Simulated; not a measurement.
# Zn3CdTe4: a trial structure relaxed, part 2 of 3

Where does this trial cell of Zn3CdTe4 go when cell and atoms are let free?

DFT PBE, scalar-relativistic, plane waves, PAW. The steps go on from the part before.

**3. Coarse relaxation**

Input file input.yaml:

```yaml
crystal:
  lattice:
    - [4.17777336, 0.0, 0.0]
    - [0.0, 4.17777336, 0.0]
    - [0.0, 0.0, 11.8165275]
  atoms:
    - { symbol: Zn, position: [0.5, 0.5, 0.25] }
    - { symbol: Zn, position: [0.0, 0.0, 0.5] }
    - { symbol: Zn, position: [0.5, 0.5, 0.75] }
    - { symbol: Cd, position: [0.0, 0.0, 0.0] }
    - { symbol: Te, position: [0.5, 0.0, 0.375] }
    - { symbol: Te, position: [0.0, 0.5, 0.625] }
    - { symbol: Te, position: [0.5, 0.0, 0.875] }
    - { symbol: Te, position: [0.0, 0.5, 0.125] }
basis:
  ecutwfc: 420
kpoints:
  mp_grid: { grid: [4, 4, 2] }
hamiltonian:
  xc: pbe
scf:
  occupations: { method: gaussian, width: 0.1 }
  lower_state_search: "off"
output:
  forces: true
  stress: true
  eigenvalues: true
relax:
  adjacent_minimum: "off"
  f_tol: 0.04
  max_steps: 70
  cell: { stress_tol: 0.4 }
```

On the command line:

```sh
> dft run input.yaml --threads 1 --pin off --max-ram 2560MiB --backend cpu --events-out ev --progress --plain --runs-dir out
```

The program printed:

```text
Warning: RAYON_NUM_THREADS=1 ignored (pool sized by the plan → 1); use --threads N
Engine: dft, x86_64-unknown-linux-gnu
Pseudopotentials: kind: paw
Pseudopotential: Zn, paw, valence charge 12, recommended cutoff 420 eV (normal), Zn.paw
Pseudopotential: Cd, paw, valence charge 20, recommended cutoff 420 eV (normal), Cd.paw
Pseudopotential: Te, paw, valence charge 16, recommended cutoff 420 eV (normal), Te.paw
Functional definition: PBE
  parameter kappa = 0.804
  parameter beta = 0.06672455060314922
  exchange = pbe_x(kappa = kappa, mu = beta*pi^2/3)
  correlation = pbe_c(beta = beta)
Crystal: 8 atoms, lattice volume = 206.243 Å³
Basis set: ecut = 420 eV, 3959 PW (Γ), exchange–correlation on 60×60×160 points (8 copies of the dense FFT grid, shifted against one another)
Bands: 72, of which v1, the nominal top of the filled ones, is band 60 counted from 1 (59 counted from 0)
Symmetry: 8 space group operations
Space group: P-4m2 (ITA 115), of the structure as read, at distance tolerance 5.9e-5 Å
k-points: 12 of 32
Non-local potential: Zn, projectors of the file, l = 0: 2, l = 1: 2, l = 2: 3, l = 3: 1
Non-local potential: Cd, projectors of the file, l = 0: 3, l = 1: 2, l = 2: 2, l = 3: 1
Non-local potential: Te, projectors of the file, l = 0: 2, l = 1: 2, l = 2: 2, l = 3: 2
PAW form: soft (Blöchl's): semilocal exchange-correlation on the pseudo side does not see the compensation charge
PAW one-centre angular grid: Zn, 590 points (default); XC on 64 Gauss nodes
PAW one-centre angular grid: Cd, 590 points (default); XC on 64 Gauss nodes
PAW one-centre angular grid: Te, 590 points (default); XC on 64 Gauss nodes
Initial density: superposition of atomic densities (neutral atoms: chi_scale 0, normalization atom), corrected by the library's trained network
Initial wavefunctions: pseudopotential atomic-orbital guess
Functional: x = pbe(κ = 0.804, μ = 0.2195149727645171), c = pbe(β = 0.06672455060314922)
SCF iter   1: F=—  HF=-46133.227873 eV  |F-HF|=—  |Δ(HF+E_count)|=         —  Δρ=8.21e-4  dr2=1.90e-3  ethr=1.77e-3  ⟨swp⟩=8.3  Hψ=3738  notcnv=0  defer=1
preconditioner: auto → Resta (q_TF=auto, 2.493 Å⁻¹)  ε∞=5.0  [insulator: Δε(μ)=1.656 eV  Ē_g=11.008 eV  σ=0.100 eV  W_gap=1.00  n_scr=56 (ndim 8)  ℏωp=21.9 eV  f_vac=0.086  D(μ)=0.00/eV (n_scr^D=0)  ε∞_Penn≈5.0]
SCF iter   2: F=—  HF=-46133.231186 eV  |F-HF|=—  |Δ(HF+E_count)|=   3.31e-3  Δρ=4.93e-4  dr2=6.99e-4  ethr=1.58e-6  ⟨swp⟩=3.1  Hψ=2033  notcnv=0  defer=2
SCF iter   3: F=—  HF=-46133.231152 eV  |F-HF|=—  |Δ(HF+E_count)|=   3.43e-5  Δρ=2.55e-4  dr2=1.92e-4  ethr=5.83e-7  ⟨swp⟩=2.8  Hψ=1198  notcnv=0  defer=2
SCF iter   4: F=—  HF=-46133.231198 eV  |F-HF|=—  |Δ(HF+E_count)|=   4.57e-5  Δρ=1.80e-4  dr2=4.70e-5  ethr=1.60e-7  ⟨swp⟩=2.0  Hψ=1214  notcnv=0  defer=2
SCF iter   5: F=—  HF=-46133.231122 eV  |F-HF|=—  |Δ(HF+E_count)|=   7.61e-5  Δρ=5.55e-5  dr2=6.20e-6  ethr=3.92e-8  ⟨swp⟩=2.0  Hψ=1107  notcnv=0  defer=2
SCF iter   6: F=—  HF=-46133.231126 eV  |F-HF|=—  |Δ(HF+E_count)|=   3.83e-6  Δρ=1.90e-5  dr2=1.01e-6  ethr=5.16e-9  ⟨swp⟩=2.0  Hψ=1130  notcnv=0  defer=2
SCF iter   7: F=-46133.231127 eV  HF=-46133.231127 eV  |F-HF|=4.02e-8  |Δ(HF+E_count)|=   1.15e-6  Δρ=6.31e-6  dr2=8.87e-8  ethr=8.33e-11  ⟨swp⟩=8.4  Hψ=4438  notcnv=0
SCF 1 converged in 7 iterations: F = -46133.231127 eV  dr2 = 8.87e-8
relax step   1: F+E_penalty+E_count = -46133.23112672 eV  Δ(F+E_penalty+E_count) = +0.000e0 eV  max|allowed force component| = 1.931e0 eV/Å  Δτ_max = 0.0000 Å  P = +12.838 GPa  Ω = 206.243 Å³  (7 SCF iters, dr2 threshold 1.00e-7 eV, accepted)
Crystal: 8 atoms, lattice volume = 237.071 Å³
Basis set: ecut = 420 eV, 4689 PW (Γ), exchange–correlation on 60×60×160 points (8 copies of the dense FFT grid, shifted against one another)
Initial density: handed on by an earlier stage of this run
Initial wavefunctions: those handed on with the density
iter 1 solved again at ethr=7.57e-5 eV; its pass at ethr=3.10e-3 eV (dr2=9.09e-2 eV) is discarded
SCF iter   1: F=—  HF=-46134.841498 eV  |F-HF|=—  |Δ(HF+E_count)|=         —  Δρ=7.10e-3  dr2=9.30e-2  ethr=7.57e-5  ⟨swp⟩=2.1  Hψ=4767  notcnv=0
preconditioner: auto → Resta (q_TF=auto, 2.436 Å⁻¹)  ε∞=4.9  [insulator: Δε(μ)=1.103 eV  Ē_g=10.408 eV  σ=0.100 eV  W_gap=1.00  n_scr=56 (ndim 8)  ℏωp=20.5 eV  f_vac=0.144  D(μ)=0.00/eV (n_scr^D=0)  ε∞_Penn≈4.9]
SCF iter   2: F=—  HF=-46134.832648 eV  |F-HF|=—  |Δ(HF+E_count)|=   8.85e-3  Δρ=3.57e-3  dr2=2.68e-2  ethr=7.57e-5  ⟨swp⟩=2.7  Hψ=1452  notcnv=0
SCF iter   3: F=—  HF=-46134.837013 eV  |F-HF|=—  |Δ(HF+E_count)|=   4.36e-3  Δρ=1.77e-3  dr2=5.54e-3  ethr=2.23e-5  ⟨swp⟩=2.0  Hψ=1295  notcnv=0
SCF iter   4: F=—  HF=-46134.836998 eV  |F-HF|=—  |Δ(HF+E_count)|=   1.48e-5  Δρ=7.26e-4  dr2=1.38e-3  ethr=4.62e-6  ⟨swp⟩=2.2  Hψ=1333  notcnv=0
SCF iter   5: F=—  HF=-46134.837415 eV  |F-HF|=—  |Δ(HF+E_count)|=   4.18e-4  Δρ=2.42e-4  dr2=2.65e-4  ethr=1.15e-6  ⟨swp⟩=2.0  Hψ=1227  notcnv=0
SCF iter   6: F=—  HF=-46134.837685 eV  |F-HF|=—  |Δ(HF+E_count)|=   2.70e-4  Δρ=8.38e-5  dr2=2.07e-5  ethr=2.21e-7  ⟨swp⟩=2.0  Hψ=1217  notcnv=0
SCF iter   7: F=—  HF=-46134.837727 eV  |F-HF|=—  |Δ(HF+E_count)|=   4.18e-5  Δρ=2.94e-5  dr2=1.81e-6  ethr=1.73e-8  ⟨swp⟩=2.0  Hψ=1494  notcnv=0
SCF iter   8: F=-46134.837730 eV  HF=-46134.837731 eV  |F-HF|=9.49e-7  |Δ(HF+E_count)|=   3.42e-6  Δρ=2.03e-5  dr2=6.17e-7  ethr=6.67e-10  ⟨swp⟩=10.2  Hψ=4500  notcnv=0
SCF 2 converged in 8 iterations: F = -46134.837730 eV  dr2 = 6.17e-7
relax step   2: F+E_penalty+E_count = -46134.83772966 eV  Δ(F+E_penalty+E_count) = -1.607e0 eV  max|allowed force component| = 2.355e-1 eV/Å  Δτ_max = 0.1852 Å  P = +2.323 GPa  Ω = 237.071 Å³  energy of the carried Pulay correction = -9.770e-3 eV  (8 SCF iters, dr2 threshold 8.00e-7 eV, accepted)
Crystal: 8 atoms, lattice volume = 245.735 Å³
Basis set: ecut = 420 eV, 4825 PW (Γ), exchange–correlation on 60×60×160 points (8 copies of the dense FFT grid, shifted against one another)
iter 1 solved again at ethr=4.37e-6 eV; its pass at ethr=3.10e-3 eV (dr2=5.25e-3 eV) is discarded
SCF iter   1: F=—  HF=-46134.929823 eV  |F-HF|=—  |Δ(HF+E_count)|=         —  Δρ=1.91e-3  dr2=5.87e-3  ethr=4.37e-6  ⟨swp⟩=2.0  Hψ=4632  notcnv=0
preconditioner: auto → Resta (q_TF=auto, 2.421 Å⁻¹)  ε∞=4.9  [insulator: Δε(μ)=0.935 eV  Ē_g=10.236 eV  σ=0.100 eV  W_gap=1.00  n_scr=56 (ndim 8)  ℏωp=20.1 eV  f_vac=0.140  D(μ)=0.00/eV (n_scr^D=0)  ε∞_Penn≈4.9]
SCF iter   2: F=—  HF=-46134.929077 eV  |F-HF|=—  |Δ(HF+E_count)|=   7.46e-4  Δρ=9.33e-4  dr2=1.80e-3  ethr=4.37e-6  ⟨swp⟩=2.0  Hψ=1044  notcnv=0
SCF iter   3: F=—  HF=-46134.929292 eV  |F-HF|=—  |Δ(HF+E_count)|=   2.15e-4  Δρ=6.09e-4  dr2=5.76e-4  ethr=1.50e-6  ⟨swp⟩=2.0  Hψ=1516  notcnv=0
SCF iter   4: F=—  HF=-46134.929035 eV  |F-HF|=—  |Δ(HF+E_count)|=   2.57e-4  Δρ=1.61e-4  dr2=9.49e-5  ethr=4.80e-7  ⟨swp⟩=2.0  Hψ=1178  notcnv=0
SCF iter   5: F=—  HF=-46134.929082 eV  |F-HF|=—  |Δ(HF+E_count)|=   4.64e-5  Δρ=5.01e-5  dr2=1.12e-5  ethr=7.91e-8  ⟨swp⟩=2.0  Hψ=1528  notcnv=0
SCF iter   6: F=—  HF=-46134.929089 eV  |F-HF|=—  |Δ(HF+E_count)|=   7.70e-6  Δρ=1.73e-5  dr2=1.13e-6  ethr=9.31e-9  ⟨swp⟩=2.0  Hψ=1536  notcnv=0
SCF iter   7: F=-46134.929092 eV  HF=-46134.929092 eV  |F-HF|=1.63e-7  |Δ(HF+E_count)|=   2.44e-6  Δρ=6.75e-6  dr2=1.12e-7  ethr=6.67e-10  ⟨swp⟩=8.0  Hψ=3943  notcnv=0
SCF 3 converged in 7 iterations: F = -46134.929092 eV  dr2 = 1.12e-7
relax step   3: F+E_penalty+E_count = -46134.92909190 eV  Δ(F+E_penalty+E_count) = -9.136e-2 eV  max|allowed force component| = 8.610e-2 eV/Å  Δτ_max = 0.0357 Å  P = +0.592 GPa  Ω = 245.735 Å³  energy of the carried Pulay correction = -1.228e-2 eV  (7 SCF iters, dr2 threshold 8.00e-7 eV, accepted)
Crystal: 8 atoms, lattice volume = 248.786 Å³
Basis set: ecut = 420 eV, 4945 PW (Γ), exchange–correlation on 60×60×160 points (8 copies of the dense FFT grid, shifted against one another)
iter 1 solved again at ethr=5.72e-7 eV; its pass at ethr=3.10e-3 eV (dr2=6.87e-4 eV) is discarded
SCF iter   1: F=—  HF=-46134.935985 eV  |F-HF|=—  |Δ(HF+E_count)|=         —  Δρ=6.05e-4  dr2=6.23e-4  ethr=5.72e-7  ⟨swp⟩=2.5  Hψ=4513  notcnv=0
preconditioner: auto → Resta (q_TF=auto, 2.416 Å⁻¹)  ε∞=4.8  [insulator: Δε(μ)=0.883 eV  Ē_g=10.186 eV  σ=0.100 eV  W_gap=1.00  n_scr=56 (ndim 8)  ℏωp=20.0 eV  f_vac=0.141  D(μ)=0.00/eV (n_scr^D=0)  ε∞_Penn≈4.8]
SCF iter   2: F=—  HF=-46134.935839 eV  |F-HF|=—  |Δ(HF+E_count)|=   1.46e-4  Δρ=3.20e-4  dr2=2.02e-4  ethr=5.19e-7  ⟨swp⟩=1.3  Hψ=868  notcnv=0
SCF iter   3: F=—  HF=-46134.935842 eV  |F-HF|=—  |Δ(HF+E_count)|=   2.40e-6  Δρ=1.12e-4  dr2=2.76e-5  ethr=1.69e-7  ⟨swp⟩=2.0  Hψ=1188  notcnv=0
SCF iter   4: F=—  HF=-46134.935839 eV  |F-HF|=—  |Δ(HF+E_count)|=   2.19e-6  Δρ=6.31e-5  dr2=1.03e-5  ethr=2.30e-8  ⟨swp⟩=2.0  Hψ=1282  notcnv=0
SCF iter   5: F=—  HF=-46134.935841 eV  |F-HF|=—  |Δ(HF+E_count)|=   1.82e-6  Δρ=2.28e-5  dr2=2.27e-6  ethr=8.62e-9  ⟨swp⟩=2.0  Hψ=1204  notcnv=0
SCF iter   6: F=-46134.935843 eV  HF=-46134.935843 eV  |F-HF|=2.46e-7  |Δ(HF+E_count)|=   1.43e-6  Δρ=7.89e-6  dr2=2.39e-7  ethr=6.67e-10  ⟨swp⟩=7.4  Hψ=3757  notcnv=0
SCF 4 converged in 6 iterations: F = -46134.935843 eV  dr2 = 2.39e-7
relax step   4: F+E_penalty+E_count = -46134.93584290 eV  Δ(F+E_penalty+E_count) = -6.751e-3 eV  max|allowed force component| = 8.393e-3 eV/Å  Δτ_max = 0.0127 Å  P = +0.055 GPa  Ω = 248.786 Å³  energy of the carried Pulay correction = -1.314e-2 eV  (6 SCF iters, dr2 threshold 8.00e-7 eV, accepted)
Basis set: ecut = 420 eV, 4945 PW (Γ), exchange–correlation on 60×60×180 points (8 copies of the dense FFT grid, shifted against one another)
Initial wavefunctions: pseudopotential atomic-orbital guess (no wavefunctions were taken with the density)
iter 1 solved again at ethr=6.19e-7 eV; its pass at ethr=3.10e-3 eV (dr2=7.42e-4 eV) is discarded
SCF iter   1: F=—  HF=-46134.900012 eV  |F-HF|=—  |Δ(HF+E_count)|=         —  Δρ=9.98e-4  dr2=9.56e-5  ethr=6.19e-7  ⟨swp⟩=3.2  Hψ=5601  notcnv=0
preconditioner: auto → Resta (q_TF=auto, 2.416 Å⁻¹)  ε∞=4.8  [insulator: Δε(μ)=0.884 eV  Ē_g=10.190 eV  σ=0.100 eV  W_gap=1.00  n_scr=56 (ndim 8)  ℏωp=20.0 eV  f_vac=0.140  D(μ)=0.00/eV (n_scr^D=0)  ε∞_Penn≈4.8]
SCF iter   2: F=—  HF=-46134.935476 eV  |F-HF|=—  |Δ(HF+E_count)|=   3.55e-2  Δρ=5.13e-4  dr2=3.21e-5  ethr=7.96e-8  ⟨swp⟩=2.1  Hψ=1293  notcnv=0
SCF iter   3: F=—  HF=-46134.948780 eV  |F-HF|=—  |Δ(HF+E_count)|=   1.33e-2  Δρ=1.01e-4  dr2=4.58e-6  ethr=2.68e-8  ⟨swp⟩=2.2  Hψ=1298  notcnv=0
SCF iter   4: F=—  HF=-46134.949140 eV  |F-HF|=—  |Δ(HF+E_count)|=   3.59e-4  Δρ=3.38e-5  dr2=1.04e-6  ethr=3.82e-9  ⟨swp⟩=2.0  Hψ=1185  notcnv=0
SCF iter   5: F=—  HF=-46134.949177 eV  |F-HF|=—  |Δ(HF+E_count)|=   3.78e-5  Δρ=1.07e-5  dr2=2.83e-7  ethr=8.70e-10  ⟨swp⟩=2.0  Hψ=1188  notcnv=0
SCF iter   6: F=—  HF=-46134.949181 eV  |F-HF|=—  |Δ(HF+E_count)|=   3.74e-6  Δρ=3.56e-6  dr2=6.30e-8  ethr=2.36e-10  ⟨swp⟩=2.0  Hψ=1287  notcnv=0
SCF iter   7: F=-46134.949181 eV  HF=-46134.949181 eV  |F-HF|=5.86e-9  |Δ(HF+E_count)|=   2.22e-7  Δρ=1.10e-6  dr2=2.23e-9  ethr=4.27e-12  ⟨swp⟩=3.5  Hψ=3480  notcnv=0
SCF 5 converged in 7 iterations: F = -46134.949181 eV  dr2 = 2.23e-9
relax step   5: F+E_penalty+E_count = -46134.94918132 eV  Δ(F+E_penalty+E_count) = -1.334e-2 eV  max|allowed force component| = 9.589e-3 eV/Å  Δτ_max = 0.0000 Å  P = +0.076 GPa  Ω = 248.786 Å³  stress off target by 9.17e-2 GPa  SCF on the basis re-selected at this cell (its energy is not comparable with the rows above)  (7 SCF iters)
basis re-selected at this cell: Δ(F+E_penalty+E_count) = -1.334e-2 eV, ΔP = +0.021 GPa vs the last step (what re-selecting the basis moved, of the pressure what is left beyond the Pulay correction that the steps carried, after the strain that the cell walked since its last selection, with what the two solves' SCF thresholds leave and, on support functions, any second-order correction that the steps lacked; it is no measure of the basis error at this ecutwfc). The dense FFT grid was sized anew with the basis: this SCF ran on 30×30×90 points, the steps before it on 30×30×80, so part of this shift can come from that change (see relax.cell in the input reference). This SCF's stress stands 9.17e-2 GPa from its target on what of the cell is left free (relax.cell.stress_tol is 4.00e-1 GPa) and its largest allowed force component is 9.59e-3 eV/Å (relax.f_tol is 4.00e-2 eV/Å): within both
SCF converged after 7 iterations
Free energy (F): -46134.949181 eV
Harris-Foulkes:  -46134.949181 eV  (|F-HF|=5.86e-9)
Internal energy: -46134.949181 eV  (E = F + TS)
E sigma→0 (E₀):  -46134.949181 eV
Fermi energy:    7.027092 eV
--- Per-component energies (eV) ---
  E_band       = -1655.658874
  E_kinetic    = 1617.543690
  E_local      = -15708.746667  (includes V_loc(G=0)·N_el)
  E_nonlocal   = 634.988502
  E_hartree    = 7923.122051
  E_xc         = -1082.890815
  E_vxc        = -790.600732  (∫ρ·V_xc dr)
  E_paw        = -28218.705250  (= ΣΔE_a)
  E_vpaw       = -3255.086469  (= ΣTr[D̂ρ^β])
  E_aug_tail   = -0.001834  (compensation charges beyond the density's cutoff)
  E_ewald      = -11300.258858
  E_smearing   = -0.000000  (= −TS)
  E_closure    = 0.000000  (closes the sum)
  Σ components = -46134.949181   (vs F -46134.949181, Δ=0.00e0)
--- Forces (eV/Å), atoms counted from 1 ---
  atom   1  Zn    -0.00000000     0.00000000     0.00798061
  atom   2  Zn    -0.00000000     0.00000000     0.00000000
  atom   3  Zn    -0.00000000     0.00000000    -0.00798061
  atom   4  Cd    -0.00000000     0.00000000     0.00000000
  atom   5  Te     0.00000000    -0.00000000    -0.00249052
  atom   6  Te     0.00000000    -0.00000000     0.00249052
  atom   7  Te     0.00000000    -0.00000000    -0.00958886
  atom   8  Te     0.00000000    -0.00000000     0.00958886
  max |Σ_I F_I| component: 1.61e-16 eV/Å
--- Stress (GPa, compression-positive) ---
        0.091701      -0.000000      -0.000000
       -0.000000       0.091701      -0.000000
       -0.000000      -0.000000       0.044245
  P = ⅓ Tr σ = 0.0759 GPa (0.759 kbar)
--- Band table (eV; the first three rows and the last of 12) ---
  k-point 0: bands = ["-95.5332", "-56.6006", "-56.6006", "-56.5850", "-29.5218", "-29.5215", "-29.5194", "-29.5194", "-29.5185", "-29.5185", "-29.5134", "-29.5129", "-29.5128", "-29.5126", "-29.4704", "-29.4704", "-29.4664", "-29.4664", "-29.4609", "-29.4609", "-29.4515", "-29.4513", "-29.4467", "-29.4466", "-4.8122", "-4.4408", "-4.2666", "-3.8537", "-1.5886", "-1.5886", "-1.4676", "-1.4603", "-1.4108", "-0.1450", "-0.1450", "-0.1391", "-0.1138", "-0.1068", "-0.1068", "-0.0523", "-0.0523", "-0.0464", "0.0043", "0.0445", "0.0470", "0.0526", "0.0657", "0.1844", "1.9847", "3.7175", "3.7524", "4.5655", "4.5655", "5.2909", "5.2909", "5.5475", "5.5475", "6.5451", "6.5827", "6.5827", "7.4636", "8.7941", "8.9806", "9.3027", "9.5049", "10.1121", "10.1415", "11.0863", "11.0863", "11.0899", "13.0389", "13.0389"]
  k-point 1: bands = ["-95.5332", "-56.6005", "-56.6005", "-56.5850", "-29.5218", "-29.5214", "-29.5194", "-29.5194", "-29.5185", "-29.5185", "-29.5134", "-29.5129", "-29.5128", "-29.5126", "-29.4704", "-29.4704", "-29.4664", "-29.4664", "-29.4609", "-29.4609", "-29.4515", "-29.4513", "-29.4467", "-29.4466", "-4.7606", "-4.5961", "-4.0799", "-3.9358", "-1.5886", "-1.5886", "-1.4675", "-1.4630", "-1.4108", "-0.1466", "-0.1466", "-0.1436", "-0.1053", "-0.1032", "-0.1032", "-0.0542", "-0.0542", "-0.0368", "0.0122", "0.0470", "0.0524", "0.0526", "0.0657", "0.1257", "2.5062", "2.5411", "4.6784", "4.6784", "4.9281", "4.9281", "5.2073", "5.2660", "6.0855", "6.0855", "6.2675", "6.2675", "8.6890", "8.6988", "8.7855", "9.0753", "9.5974", "9.6550", "10.4843", "10.5498", "11.6502", "11.6502", "11.7750", "11.7750"]
  k-point 2: bands = ["-95.5332", "-56.6006", "-56.6005", "-56.5850", "-29.5214", "-29.5211", "-29.5194", "-29.5193", "-29.5188", "-29.5187", "-29.5134", "-29.5131", "-29.5127", "-29.5125", "-29.4706", "-29.4704", "-29.4663", "-29.4660", "-29.4610", "-29.4609", "-29.4512", "-29.4509", "-29.4468", "-29.4467", "-4.5862", "-4.3043", "-4.1689", "-3.8793", "-1.5835", "-1.5595", "-1.4328", "-1.4284", "-1.3859", "-0.1330", "-0.1206", "-0.1162", "-0.1069", "-0.0946", "-0.0686", "-0.0591", "-0.0112", "0.0011", "0.0193", "0.0384", "0.0476", "0.0538", "0.0569", "0.2204", "2.0794", "2.7094", "2.8326", "3.8466", "4.4234", "4.8913", "5.3950", "5.4485", "5.4585", "5.6954", "5.7905", "6.3947", "8.9113", "9.0605", "9.0963", "9.4174", "10.9417", "11.1174", "11.2460", "11.2703", "11.4217", "12.0386", "12.2831", "12.4299"]
  k-point 11: bands = ["-95.5332", "-56.6006", "-56.6006", "-56.5849", "-29.5201", "-29.5201", "-29.5198", "-29.5198", "-29.5188", "-29.5185", "-29.5136", "-29.5136", "-29.5121", "-29.5121", "-29.4709", "-29.4705", "-29.4656", "-29.4656", "-29.4613", "-29.4608", "-29.4502", "-29.4502", "-29.4470", "-29.4470", "-3.9209", "-3.9209", "-3.8486", "-3.8486", "-1.5014", "-1.4814", "-1.4378", "-1.2619", "-1.2619", "-0.0840", "-0.0686", "-0.0560", "-0.0416", "-0.0327", "-0.0327", "-0.0144", "0.0077", "0.0296", "0.0514", "0.0537", "0.1399", "0.1399", "0.2527", "0.2527", "1.8127", "1.8439", "1.8650", "2.5512", "4.2564", "4.3463", "4.3657", "4.3918", "4.3918", "4.4479", "4.4993", "4.4993", "9.5213", "9.7099", "9.8231", "9.8678", "9.8678", "9.9475", "9.9475", "9.9500", "14.1351", "14.1351", "14.1933", "14.2540"]
--- Relaxed structure (4 steps of the walk, 4 accepted, 1 SCFs on fresh bases) ---
  F+E_penalty+E_count = -46134.94918132 eV   max|allowed force component| = 9.589e-3 eV/Å   (the final SCF, on the basis selected at the relaxed cell)
  cell:  # Å, volume = 248.7861 Å³
    - [4.4521974246269, -2.3661937395413195e-33, 1.5643278300350173e-17]
    - [-2.3661937395413195e-33, 4.4521974246269, 2.1278720679328414e-33]
    - [4.424587269287413e-17, 6.0185310787683055e-33, 12.55096733952764]
  atoms:
    - { symbol: Zn, position: [0.5, 0.5, 0.2593230234878048] }
    - { symbol: Zn, position: [4.622231866529366e-33, -4.076918845993746e-34, 0.49999999999999994] }
    - { symbol: Zn, position: [0.5, 0.5, 0.7406769765121951] }
    - { symbol: Cd, position: [-9.882566531278129e-34, -7.303879346002933e-34, 2.936096879522019e-19] }
    - { symbol: Te, position: [0.5, 4.220979582601299e-34, 0.37975330523532186] }
    - { symbol: Te, position: [3.731564354279648e-19, 0.5, 0.6202466947646781] }
    - { symbol: Te, position: [0.5, 4.566725350459429e-34, 0.860024776811551] }
    - { symbol: Te, position: [-1.1756242505140667e-18, 0.5, 0.13997522318844893] }
```

Wall time 99 s (1 thread of Intel Xeon Platinum 8259CL at 2.50GHz (Skylake/Cascade Lake), shared host); peak memory 0.6 GiB.

Relaxation path:

| step | E - E(step 1) (eV/cell) | largest force component (eV/Å) | pressure (GPa) | volume (Å³) |
| --- | --- | --- | --- | --- |
| 1 | 0.0000 | 1.9306 | 12.84 | 206.24 |
| 2 | -1.6066 | 0.2355 | 2.32 | 237.07 |
| 3 | -1.6980 | 0.0861 | 0.59 | 245.74 |
| 4 | -1.7047 | 0.0084 | 0.06 | 248.79 |
| 5 | -1.7181 | 0.0096 | 0.08 | 248.79 |

Step 1 is the start. Step 5 repeats the geometry before it on a plane-wave basis chosen anew for that cell, so its energy need not be comparable with the rows above.

|  | before | after | change |
| --- | --- | --- | --- |
| a (Å) | 4.178 | 4.452 | +6.6 % |
| b (Å) | 4.178 | 4.452 | +6.6 % |
| c (Å) | 11.817 | 12.551 | +6.2 % |
| volume (Å³/atom) | 25.78 | 31.10 | +20.6 % |
| shortest distance (Å) | 2.558 | 2.683 | +4.9 % |
| space group (0.01 Å) | P-4m2 | P-4m2 | same |

The run keeps the 8 symmetry operations of the start, so it could not have lowered the symmetry.

(Continued in part 3 of 3.)
